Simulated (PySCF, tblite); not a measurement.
# C4H9+: Lewis adducts, part 3 of 4

tblite 0.8.0 and PySCF 2.14.0. Atoms count from 0.

## Step 21: Single point (C₄H₁₀O): wB97X-D3(BJ)/ma-def2-SVP in acetonitrile

Geometry: PBE0-D3(BJ)/def2-SVP.

What the job is given:

```
{"job": {"kind": "sp", "xc": "wB97X", "basis": "ma-def2-SVP", "d3": "d3bj", "grid": 2, "solvent": "acetonitrile"}, "charge": 0, "multiplicity": 1}
C     -0.313951     1.399808    -0.009647
C     -0.026204     0.020323     0.580449
C      1.413892    -0.389423     0.310167
C     -0.995997    -1.018386     0.019829
H     -0.189280     1.410041    -1.103340
H      0.364940     2.146678     0.428149
H     -1.349794     1.708211     0.210659
H      2.104299     0.346207     0.748628
H      1.609815    -0.457786    -0.769882
H      1.621216    -1.367127     0.769700
H     -0.905267    -1.110199    -1.073429
H     -0.800385    -2.002219     0.471725
H     -2.039065    -0.739324     0.245155
O     -0.143603     0.071839     1.993517
H     -1.048957     0.326949     2.201108
```

Standard output:

```text
final grid: 109760 points
cycle   1  E = -233.6345643833  dE = -8.574e-04  |g| = 1.911e-02  |ddm| = 2.394e-01
cycle   2  E = -233.6346370089  dE = -7.263e-05  |g| = 1.637e-02  |ddm| = 6.530e-02
cycle   3  E = -233.6346877194  dE = -5.071e-05  |g| = 3.001e-03  |ddm| = 1.865e-02
cycle   4  E = -233.6346927253  dE = -5.006e-06  |g| = 9.469e-04  |ddm| = 1.506e-02
cycle   5  E = -233.6346931702  dE = -4.448e-07  |g| = 2.632e-04  |ddm| = 4.888e-03
cycle   6  E = -233.6346931946  dE = -2.439e-08  |g| = 4.808e-05  |ddm| = 9.142e-04
cycle   7  E = -233.6346931960  dE = -1.469e-09  |g| = 1.133e-05  |ddm| = 5.541e-04
converged SCF energy = -233.6346931960
```

Wall time 4.9 s (1 thread of Arm Neoverse V2, shared host); peak memory 0.9 GiB.

## Step 22: Single point (HO−): wB97X-D3(BJ)/ma-def2-SVP in acetonitrile

Geometry: PBE0-D3(BJ)/def2-SVP.

What the job is given:

```
{"job": {"kind": "sp", "xc": "wB97X", "basis": "ma-def2-SVP", "d3": "d3bj", "grid": 2, "solvent": "acetonitrile"}, "charge": -1, "multiplicity": 1}
O      0.492979    -0.007607    -0.003496
H     -0.487379     0.010211    -0.024819
```

Standard output:

```text
final grid: 16584 points
cycle   1  E = -75.8899171782  dE = -1.463e-03  |g| = 4.662e-02  |ddm| = 1.687e-01
cycle   2  E = -75.8898169071  dE =  1.003e-04  |g| = 5.411e-02  |ddm| = 6.033e-02
cycle   3  E = -75.8903747877  dE = -5.579e-04  |g| = 4.731e-03  |ddm| = 3.467e-02
cycle   4  E = -75.8903873332  dE = -1.255e-05  |g| = 7.735e-04  |ddm| = 1.473e-02
cycle   5  E = -75.8903878102  dE = -4.770e-07  |g| = 2.340e-04  |ddm| = 2.611e-03
cycle   6  E = -75.8903878292  dE = -1.907e-08  |g| = 1.247e-05  |ddm| = 4.623e-04
cycle   7  E = -75.8903878294  dE = -1.503e-10  |g| = 1.432e-06  |ddm| = 1.117e-04
converged SCF energy = -75.8903878294
```

Wall time 0.12 s (1 thread of Arm Neoverse V2, shared host).

## Step 23: Geometry optimisation with GFN2-xTB

This step treats C7H18N+, `CC(C)(C)[N+](C)(C)C`.

What the job is given:

```
{"job": {"kind": "relax", "xc": "GFN2-xTB", "basis": "xTB"}, "charge": 1, "multiplicity": 1}
C     -0.356900     1.396300    -0.040400
C     -0.011000     0.008500     0.060800
C      1.405700    -0.374300     0.328000
C     -1.018500    -1.021600    -0.059600
H      0.246000     1.858900    -0.817300
H     -0.047500     1.928000     0.871400
H     -1.437600     1.590600    -0.230600
H      2.094600     0.486200     0.409400
H      1.716000    -1.071900    -0.476300
H      1.419400    -1.000800     1.240400
H     -1.536700    -0.907300    -1.019400
H     -0.654800    -2.069200     0.068400
H     -1.830600    -0.824700     0.712000
N     -0.254200     0.126900     1.558600
C      0.850400     0.867400     2.110700
C     -0.358400    -1.211600     2.096900
C     -1.497100     0.858200     1.698200
H      0.782400     1.006100     3.207400
H      1.790900     0.307600     1.926200
H      0.952600     1.840200     1.637700
H     -0.552500    -1.247400     3.178900
H     -1.170200    -1.751500     1.571600
H      0.596100    -1.742900     1.901800
H     -1.821400     1.003500     2.749200
H     -2.310300     0.314200     1.196300
H     -1.432500     1.836500     1.223800
```

Standard output:

```text
step      E/eV     max force
  0    -717.12313    7.677
  1    -719.76652    3.907
  2    -721.65206    2.368
  3    -723.29216    2.536
  4    -724.25082    2.703
  5    -724.88299    1.639
  6    -725.23143    1.500
  7    -725.48458    1.052
  8    -725.67249    1.444
  9    -725.84838    1.552
 10    -726.00735    1.035
 11    -726.11331    0.669
 12    -726.18158    0.674
 13    -726.23427    0.707
 14    -726.26216    0.313
 15    -726.27596    0.225
 16    -726.28398    0.171
 17    -726.28823    0.157
 18    -726.29295    0.171
 19    -726.29914    0.183
 20    -726.30655    0.172
 21    -726.31443    0.184
 22    -726.32298    0.189
 23    -726.33256    0.260
 24    -726.34366    0.226
 25    -726.35639    0.205
 26    -726.36951    0.199
 27    -726.38048    0.254
 28    -726.38844    0.226
 29    -726.39352    0.123
 30    -726.39607    0.112
 31    -726.39785    0.129
 32    -726.39977    0.155
 33    -726.40251    0.091
 34    -726.40379    0.081
 35    -726.40565    0.068
 36    -726.40722    0.099
 37    -726.40827    0.072
 38    -726.40870    0.038
 39    -726.40894    0.034
 40    -726.40912    0.035
 41    -726.40927    0.036
 42    -726.40937    0.019
 43    -726.40945    0.018
 44    -726.40951    0.019
 45    -726.40958    0.020
 46    -726.40963    0.014
 47    -726.40967    0.014
 48    -726.40974    0.021
 49    -726.40983    0.024
 50    -726.40993    0.022
 51    -726.41001    0.020
 52    -726.41008    0.017
 53    -726.41014    0.016
 54    -726.41021    0.017
 55    -726.41028    0.014
 56    -726.41032    0.012
 57    -726.41035    0.013
 58    -726.41040    0.015
 59    -726.41049    0.023
 60    -726.41061    0.024
 61    -726.41071    0.018
 62    -726.41076    0.016
 63    -726.41080    0.013
 64    -726.41084    0.013
 65    -726.41087    0.010
```

Relaxation path: (not every step is listed)

| step | energy from step 0 (eV) | largest force (eV/Å) |
| --- | --- | --- |
| 0 | 0.0000 | 7.6768 |
| 1 | -2.6434 | 3.9071 |
| 2 | -4.5289 | 2.3675 |
| 3 | -6.1690 | 2.5357 |
| 4 | -7.1277 | 2.7027 |
| 5 | -7.7599 | 1.6388 |
| 6 | -8.1083 | 1.4997 |
| 7 | -8.3615 | 1.0517 |
| 8 | -8.5494 | 1.4440 |
| 13 | -9.1111 | 0.7074 |
| 18 | -9.1698 | 0.1714 |
| 23 | -9.2094 | 0.2599 |
| 28 | -9.2653 | 0.2264 |
| 33 | -9.2794 | 0.0915 |
| 38 | -9.2856 | 0.0382 |
| 43 | -9.2863 | 0.0180 |
| 48 | -9.2866 | 0.0212 |
| 53 | -9.2870 | 0.0156 |
| 58 | -9.2873 | 0.0146 |
| 60 | -9.2875 | 0.0244 |
| 61 | -9.2876 | 0.0182 |
| 62 | -9.2876 | 0.0161 |
| 63 | -9.2877 | 0.0125 |
| 64 | -9.2877 | 0.0125 |
| 65 | -9.2877 | 0.0097 |

Distances of close pairs at the start and the end, largest changes first:

| bond | before (Å) | after (Å) | change (Å) |
| --- | --- | --- | --- |
| C0–C1 | 1.434 | 1.529 | +0.096 |
| C1–C3 | 1.446 | 1.529 | +0.083 |
| C3–H12 | 1.137 | 1.086 | -0.051 |
| N13–C14 | 1.440 | 1.478 | +0.038 |
| C1–C2 | 1.492 | 1.529 | +0.038 |
| N13–C15 | 1.446 | 1.478 | +0.031 |
| C3–H11 | 1.116 | 1.086 | -0.030 |
| N13–C16 | 1.449 | 1.478 | +0.029 |

The final coordinates are the input of the step that follows.

## Step 24: Vibrational analysis with GFN2-xTB

What the job is given:

```
{"job": {"kind": "ir", "xc": "GFN2-xTB", "basis": "xTB"}, "charge": 1, "multiplicity": 1}
C     -0.304134     1.372356    -0.398881
C     -0.038280     0.028737     0.281786
C      1.415895    -0.370462     0.026522
C     -0.954110    -1.027854    -0.337690
H      0.066997     1.314125    -1.418612
H      0.216734     2.198392     0.077074
H     -1.363549     1.603202    -0.456280
H      2.106755     0.443212     0.225718
H      1.516784    -0.625859    -1.024990
H      1.722278    -1.245924     0.592020
H     -0.880580    -0.947430    -1.419023
H     -0.656927    -2.037508    -0.070256
H     -2.000299    -0.883572    -0.083372
N     -0.303718     0.139809     1.804848
C      0.779332     0.879578     2.485869
C     -0.397363    -1.193793     2.434906
C     -1.569692     0.851029     2.079145
H      0.488754     1.079436     3.516122
H      1.696633     0.297238     2.495773
H      0.966023     1.831075     1.994879
H     -0.423283    -1.080604     3.517676
H     -1.303962    -1.705138     2.122819
H      0.463605    -1.805356     2.178151
H     -1.805182     0.774234     3.139427
H     -2.390466     0.413504     1.516936
H     -1.483952     1.903470     1.823359
```

Standard output:

```text
mode    cm-1     km/mol
  1     128.3      0.01
  2     232.1      0.14
  3     244.5      0.13
  4     244.9      0.14
  5     260.9      0.01
  6     294.0      0.15
  7     294.7      0.16
  8     322.5      0.08
  9     322.8      0.07
 10     380.9      0.05
 11     382.0      0.04
 12     406.2      0.22
 13     417.9      0.63
 14     418.5      0.61
 15     485.8      0.05
 16     486.1      0.05
 17     505.4      0.00
 18     666.3     10.78
 19     851.7      0.59
 20     891.6     38.73
 21     954.0      0.92
 22     954.2      0.89
 23     973.6      0.12
 24     992.7     11.76
 25     992.8     11.82
 26    1017.2      0.03
 27    1031.9      0.62
 28    1032.1      0.63
 29    1086.3      0.62
 30    1086.4      0.61
 31    1168.9     86.19
 32    1215.6      3.18
 33    1215.6      3.28
 34    1233.8      0.21
 35    1260.5     11.31
 36    1260.9     11.39
 37    1405.7      6.90
 38    1405.9      6.98
 39    1423.0     30.96
 40    1423.1     30.88
 41    1428.0     31.83
 42    1439.4      0.78
 43    1449.8     26.10
 44    1450.9      3.11
 45    1451.0      3.17
 46    1469.6      7.59
 47    1469.7      7.75
 48    1479.0     31.15
 49    1488.6     19.71
 50    1488.7     19.71
 51    1499.1      2.83
 52    1500.4     14.69
 53    1512.3      9.09
 54    1512.5      8.97
 55    3034.0      0.32
 56    3034.7      0.40
 57    3040.0      7.19
 58    3049.2     11.11
 59    3049.4     10.74
 60    3049.9      6.22
 61    3057.5      1.15
 62    3058.7      1.78
 63    3059.1      0.67
 64    3059.2      1.02
 65    3062.8      6.42
 66    3063.0     11.87
 67    3063.2      6.65
 68    3067.7      1.94
 69    3068.7      1.38
 70    3071.8     17.76
 71    3072.5     17.65
 72    3075.3      3.30
ZPE 640.283  H(298)-E 669.433  G(298)-E 556.497 kJ/mol  S 378.79 J/(mol K)
```

Which atoms move in the most intense modes:

| cm⁻¹ | km/mol | atoms |
| --- | --- | --- |
| 892 | 38.7 | N13 21 %, C15 11 %, C14 11 %, C16 11 % |
| 1169 | 86.2 | C1 32 % |
| 1423 | 31.0 | H11 11 %, H4 11 %, H6 11 %, H5 10 % |
| 1423 | 30.9 | H7 14 %, H8 13 %, H9 13 % |
| 1428 | 31.8 |  |
| 1450 | 26.1 |  |
| 1479 | 31.1 | H24 11 %, H19 10 %, H22 10 % |
| 1489 | 19.7 | H9 15 %, H12 12 %, H17 11 %, H18 10 % |

## Step 25: Relaxing the molecule at PBE0-D3(BJ)/def2-SVP

This step treats C7H18N+, `CC(C)(C)[N+](C)(C)C`.

Settings changed since step 24:

```diff
@@ -1,2 +1,2 @@
-{"job": {"kind": "ir", "xc": "GFN2-xTB", "basis": "xTB"}, "charge": 1, "multiplicity": 1}
+{"job": {"xc": "PBE0", "basis": "def2-SVP", "d3": "d3bj", "grid": 1, "kind": "geom"}, "charge": 1, "multiplicity": 1}
 C     -0.304134     1.372356    -0.398881
```

Standard output:

```text
step   0  E = -331.47335094  max force = 0.017534
step   1  E = -331.47577773  max force = 0.002739
step   2  E = -331.47580725  max force = 0.000121
step   3  E = -331.47580405  max force = 0.000448
step   4  E = -331.47579933  max force = 0.000167
step   5  E = -331.47580283  max force = 0.000149
step   6  E = -331.47580189  max force = 0.000020
optimisation converged
```

It took 2.2 min on 1 thread of Arm Neoverse V2, shared host; peak memory 1 GiB.

Along the way:

| step | energy from step 0 (eV) | largest force component (eV/Å) |
| --- | --- | --- |
| 0 | 0.0000 | 0.9016 |
| 1 | -0.0660 | 0.1408 |
| 2 | -0.0668 | 0.0062 |
| 3 | -0.0668 | 0.0230 |
| 4 | -0.0666 | 0.0086 |
| 5 | -0.0667 | 0.0077 |
| 6 | -0.0667 | 0.0010 |

Close pairs (by a distance rule), those that changed most:

| bond | before (Å) | after (Å) | change (Å) |
| --- | --- | --- | --- |
| C1–N13 | 1.550 | 1.583 | +0.033 |
| N13–C16 | 1.478 | 1.492 | +0.014 |
| N13–C14 | 1.478 | 1.492 | +0.014 |
| N13–C15 | 1.478 | 1.492 | +0.014 |
| C2–H9 | 1.086 | 1.099 | +0.013 |
| C3–H12 | 1.086 | 1.099 | +0.013 |
| C0–H5 | 1.086 | 1.099 | +0.013 |
| C0–H6 | 1.086 | 1.098 | +0.012 |

The next job starts from the end point, and lists it.

| at the end point | value |
| --- | --- |
| point group (found at 0.08 Å tolerance) | C3 |
| rotational constants (GHz, main isotopes) | 2.384, 1.722, 1.722 |

## Step 26: Single point (C7H18N+): wB97X-D3(BJ)/ma-def2-SVP

Geometry: PBE0-D3(BJ)/def2-SVP.

What the job is given:

```
{"job": {"kind": "sp", "xc": "wB97X", "basis": "ma-def2-SVP", "d3": "d3bj", "grid": 2}, "charge": 1, "multiplicity": 1}
C     -0.299868     1.369171    -0.408625
C     -0.035267     0.021927     0.257268
C      1.416713    -0.387849     0.029459
C     -0.965459    -1.034486    -0.331939
H      0.035218     1.296050    -1.452280
H      0.265145     2.197408     0.042265
H     -1.365678     1.631780    -0.434355
H      2.130059     0.411654     0.269252
H      1.535482    -0.610246    -1.039820
H      1.702357    -1.300845     0.571074
H     -0.861972    -0.995596    -1.424959
H     -0.703577    -2.055343    -0.023960
H     -2.027238    -0.852513    -0.113054
N     -0.304298     0.146549     1.812004
C      0.777155     0.922365     2.485685
C     -0.368181    -1.196308     2.458597
C     -1.596376     0.841354     2.082242
H      0.469107     1.117235     3.520175
H      1.705673     0.343383     2.488066
H      0.929570     1.875333     1.968296
H     -0.395827    -1.054647     3.545899
H     -1.273462    -1.721521     2.139202
H      0.518998    -1.780612     2.192854
H     -1.814251     0.759653     3.154128
H     -2.401457     0.365893     1.512335
H     -1.516174     1.897952     1.809260
```

Standard output:

```text
coarse grid: 19824 points
cycle   1  E = -331.9501287664  dE =  1.269e+00  |g| = 5.503e-01  |ddm| = 6.476e+00
cycle   2  E = -331.9692711039  dE = -1.914e-02  |g| = 5.472e-01  |ddm| = 3.179e+00
cycle   3  E = -332.0316553436  dE = -6.238e-02  |g| = 4.926e-02  |ddm| = 1.219e+00
cycle   4  E = -332.0322135584  dE = -5.582e-04  |g| = 2.716e-02  |ddm| = 1.683e-01
cycle   5  E = -332.0323833033  dE = -1.697e-04  |g| = 2.518e-03  |ddm| = 5.482e-02
cycle   6  E = -332.0323851882  dE = -1.885e-06  |g| = 1.302e-03  |ddm| = 2.163e-02
final grid: 186144 points
cycle   7  E = -332.0693147644  dE = -5.361e-05  |g| = 4.122e-03  |ddm| = 1.292e-01
cycle   8  E = -332.0693176481  dE = -2.884e-06  |g| = 2.857e-03  |ddm| = 2.438e-02
cycle   9  E = -332.0693193666  dE = -1.718e-06  |g| = 4.633e-04  |ddm| = 4.587e-03
cycle  10  E = -332.0693194075  dE = -4.095e-08  |g| = 2.795e-04  |ddm| = 2.349e-03
cycle  11  E = -332.0693194257  dE = -1.823e-08  |g| = 1.665e-05  |ddm| = 1.110e-03
cycle  12  E = -332.0693194259  dE = -1.600e-10  |g| = 4.488e-06  |ddm| = 1.755e-04
converged SCF energy = -332.0693194259
```

Wall time 24 s (1 thread of Arm Neoverse V2, shared host); peak memory 1.1 GiB.

## Step 27: Single point (C₃H₉N): wB97X-D3(BJ)/ma-def2-SVP

Geometry: PBE0-D3(BJ)/def2-SVP.

What the job is given:

```
{"job": {"kind": "sp", "xc": "wB97X", "basis": "ma-def2-SVP", "d3": "d3bj", "grid": 2}, "charge": 0, "multiplicity": 1}
N      0.127888    -0.098624     0.492782
C      0.215735     1.332440     0.379392
C     -1.221953    -0.580211     0.371469
C      1.037927    -0.778660    -0.389364
H     -0.084580     1.716797    -0.623924
H     -0.433681     1.813367     1.127532
H      1.248202     1.665935     0.568040
H     -1.672342    -0.389893    -0.631254
H     -1.255249    -1.666435     0.549660
H     -1.866732    -0.097260     1.122300
H      0.819238    -0.607315    -1.469809
H      1.000390    -1.864657    -0.210701
H      2.070192    -0.443774    -0.202068
```

Standard output:

```text
coarse grid: 9904 points
cycle   1  E = -174.4153281124  dE =  3.347e-01  |g| = 2.056e-01  |ddm| = 3.385e+00
cycle   2  E = -174.4260631427  dE = -1.074e-02  |g| = 9.900e-02  |ddm| = 4.172e-01
cycle   3  E = -174.4277735867  dE = -1.710e-03  |g| = 4.398e-02  |ddm| = 2.585e-01
cycle   4  E = -174.4281969108  dE = -4.233e-04  |g| = 7.710e-03  |ddm| = 4.869e-02
cycle   5  E = -174.4282155202  dE = -1.861e-05  |g| = 1.829e-03  |ddm| = 1.706e-02
cycle   6  E = -174.4282171643  dE = -1.644e-06  |g| = 6.193e-04  |ddm| = 5.913e-03
final grid: 92968 points
cycle   7  E = -174.4431112490  dE = -1.160e-05  |g| = 1.686e-03  |ddm| = 2.177e-02
cycle   8  E = -174.4431117501  dE = -5.011e-07  |g| = 1.046e-03  |ddm| = 5.558e-03
cycle   9  E = -174.4431120180  dE = -2.679e-07  |g| = 9.248e-05  |ddm| = 1.261e-03
cycle  10  E = -174.4431120217  dE = -3.714e-09  |g| = 3.311e-05  |ddm| = 7.375e-04
converged SCF energy = -174.4431120217
```

Run time: 2.6 s. Hardware: 1 thread of Arm Neoverse V2, shared host; peak memory 0.63 GiB.

## Step 28: Single point (C7H18N+): wB97X-D3(BJ)/ma-def2-SVP in acetonitrile

Geometry: PBE0-D3(BJ)/def2-SVP.

What the job is given:

```
{"job": {"kind": "sp", "xc": "wB97X", "basis": "ma-def2-SVP", "d3": "d3bj", "grid": 2, "solvent": "acetonitrile"}, "charge": 1, "multiplicity": 1}
C     -0.299868     1.369171    -0.408625
C     -0.035267     0.021927     0.257268
C      1.416713    -0.387849     0.029459
C     -0.965459    -1.034486    -0.331939
H      0.035218     1.296050    -1.452280
H      0.265145     2.197408     0.042265
H     -1.365678     1.631780    -0.434355
H      2.130059     0.411654     0.269252
H      1.535482    -0.610246    -1.039820
H      1.702357    -1.300845     0.571074
H     -0.861972    -0.995596    -1.424959
H     -0.703577    -2.055343    -0.023960
H     -2.027238    -0.852513    -0.113054
N     -0.304298     0.146549     1.812004
C      0.777155     0.922365     2.485685
C     -0.368181    -1.196308     2.458597
C     -1.596376     0.841354     2.082242
H      0.469107     1.117235     3.520175
H      1.705673     0.343383     2.488066
H      0.929570     1.875333     1.968296
H     -0.395827    -1.054647     3.545899
H     -1.273462    -1.721521     2.139202
H      0.518998    -1.780612     2.192854
H     -1.814251     0.759653     3.154128
H     -2.401457     0.365893     1.512335
H     -1.516174     1.897952     1.809260
```

Standard output:

```text
final grid: 186144 points
cycle   1  E = -332.1509514934  dE = -7.479e-04  |g| = 1.682e-02  |ddm| = 5.547e-01
cycle   2  E = -332.1510052648  dE = -5.377e-05  |g| = 1.349e-02  |ddm| = 1.202e-01
cycle   3  E = -332.1510474403  dE = -4.218e-05  |g| = 2.565e-03  |ddm| = 3.928e-02
cycle   4  E = -332.1510499861  dE = -2.546e-06  |g| = 1.045e-03  |ddm| = 2.036e-02
cycle   5  E = -332.1510503447  dE = -3.586e-07  |g| = 2.404e-04  |ddm| = 5.313e-03
cycle   6  E = -332.1510503652  dE = -2.052e-08  |g| = 5.367e-05  |ddm| = 8.704e-04
cycle   7  E = -332.1510503665  dE = -1.320e-09  |g| = 2.066e-05  |ddm| = 3.622e-04
converged SCF energy = -332.1510503665
```

Wall time 23 s (1 thread of Arm Neoverse V2, shared host); peak memory 1.4 GiB.

## Step 29: Single point (C3H9N): wB97X-D3(BJ)/ma-def2-SVP in acetonitrile

Geometry: PBE0-D3(BJ)/def2-SVP.

What the job is given:

```
{"job": {"kind": "sp", "xc": "wB97X", "basis": "ma-def2-SVP", "d3": "d3bj", "grid": 2, "solvent": "acetonitrile"}, "charge": 0, "multiplicity": 1}
N      0.127888    -0.098624     0.492782
C      0.215735     1.332440     0.379392
C     -1.221953    -0.580211     0.371469
C      1.037927    -0.778660    -0.389364
H     -0.084580     1.716797    -0.623924
H     -0.433681     1.813367     1.127532
H      1.248202     1.665935     0.568040
H     -1.672342    -0.389893    -0.631254
H     -1.255249    -1.666435     0.549660
H     -1.866732    -0.097260     1.122300
H      0.819238    -0.607315    -1.469809
H      1.000390    -1.864657    -0.210701
H      2.070192    -0.443774    -0.202068
```

Standard output:

```text
final grid: 92968 points
cycle   1  E = -174.4466526272  dE = -3.422e-04  |g| = 1.047e-02  |ddm| = 2.769e-01
cycle   2  E = -174.4466922851  dE = -3.966e-05  |g| = 7.686e-03  |ddm| = 6.581e-02
cycle   3  E = -174.4467074167  dE = -1.513e-05  |g| = 1.974e-03  |ddm| = 1.848e-02
cycle   4  E = -174.4467107612  dE = -3.345e-06  |g| = 7.113e-04  |ddm| = 1.663e-02
cycle   5  E = -174.4467111417  dE = -3.805e-07  |g| = 1.907e-04  |ddm| = 5.016e-03
cycle   6  E = -174.4467111636  dE = -2.190e-08  |g| = 5.117e-05  |ddm| = 5.275e-04
cycle   7  E = -174.4467111665  dE = -2.917e-09  |g| = 7.035e-06  |ddm| = 4.133e-04
converged SCF energy = -174.4467111665
```

It took 3.4 s on 1 thread of Arm Neoverse V2, shared host; peak memory 0.72 GiB.

(Part 3 of 4 ends here.)
